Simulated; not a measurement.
# NiS2: the cost of one run

Method: DFT PBE+D3(BJ), scalar-relativistic, plane waves, PAW.

5 further runs of the same task are left out: 2 that didn't finish, 3 set aside as unsound or not needed.

**1. The system as given**

The structure is trigonal, space group P-3m1 (No. 164). The conventional cell has a = 3.316 Å, b = 3.316 Å, c = 32.000 Å, α = 90.00°, β = 90.00°, γ = 120.00°. Ni (site symmetry -3m) has 6 S at 2.25 Å as nearest neighbours. S (site symmetry 3m) is surrounded by 3 Ni at 2.25 Å.

As a file:

```cif
data_structure
_symmetry_space_group_name_H-M 'P 1'
_symmetry_Int_Tables_number 1
_cell_length_a 3.3161
_cell_length_b 3.3161
_cell_length_c 32.0000
_cell_angle_alpha 90.000
_cell_angle_beta 90.000
_cell_angle_gamma 120.000
_cell_volume 304.74
loop_
_atom_site_label
_atom_site_type_symbol
_atom_site_fract_x
_atom_site_fract_y
_atom_site_fract_z
_atom_site_occupancy
Ni1 Ni 0.00000 0.00000 0.50000 1
S1 S 0.33333 0.66667 0.53686 1
S2 S 0.66667 0.33333 0.46314 1
```

This sheet was relaxed beforehand with the same method; its gap on the mesh is 0.53 eV.

**3. Setting up the map**

Atoms count from 1 in the order of the input.

The upper layer of a bilayer is slid over the lower one; relaxed at each slide: the heights of all atoms; the origin of the map has S6 above S2.

First coordinate, slide of the upper layer along the first cell vector, from S6 above S2: 6 values from 0.000 to 0.833, periodic. Second coordinate, slide of the upper layer along the second cell vector, from S6 above S2: 6 values from 0.000 to 0.833, periodic.

Relaxed at each point: the heights of all atoms. Points are written as (first, second).

The two vectors of the plane (Å): (3.316, 0.000, 0.000); (-1.658, 2.872, 0.000).

(The set-up runs are not shown.)

**4. Point (0/6, 0/6) of the map's two axes**

input.yaml reads:

```yaml
crystal:
  lattice:
    - [3.3160722108, 0.0, 0.0]
    - [-1.6580361054, 2.8718027753, 0.0]
    - [0.0, 0.0, 22.2182944256]
  atoms:
    - { symbol: Ni, position: [0.0, 0.0, 0.2556259944] }
    - { symbol: S, position: [0.3333333333, 0.6666666667, 0.3087161904] }
    - { symbol: S, position: [0.6666666667, 0.3333333333, 0.2025357984] }
    - { symbol: Ni, position: [1.0, 1.0, 0.5211795558] }
    - { symbol: S, position: [0.6666666667, 0.3333333333, 0.5742697518] }
    - { symbol: S, position: [0.3333333333, 0.6666666667, 0.4680893598] }
basis:
  ecutwfc: 420
kpoints:
  mp_grid: { grid: [9, 9, 1] }
hamiltonian:
  xc: pbe
  dispersion: d3bj
scf:
  occupations: { method: gaussian, width: 0.05 }
output:
  forces: true
  eigenvalues: true
relax:
  adjacent_minimum: "off"
  f_tol: 0.003
  max_steps: 20
  constraints: [{ site: 2 }, { sites: [0, 1, 3, 4, 5], fix: xy }]
efield:
  axis: 3
  dipole_correction: true
  ramp_width: 0.04
```

Started as:

```bash
> dft run input.yaml --threads 1 --pin off --max-ram 3072MiB --backend cpu --events-out ev --progress --plain --runs-dir out
```

What time and memory should one allow on 1 thread of Intel Xeon 6975P-C (Granite Rapids), shared host?

About 23 s, with a peak of 0.47 GiB.
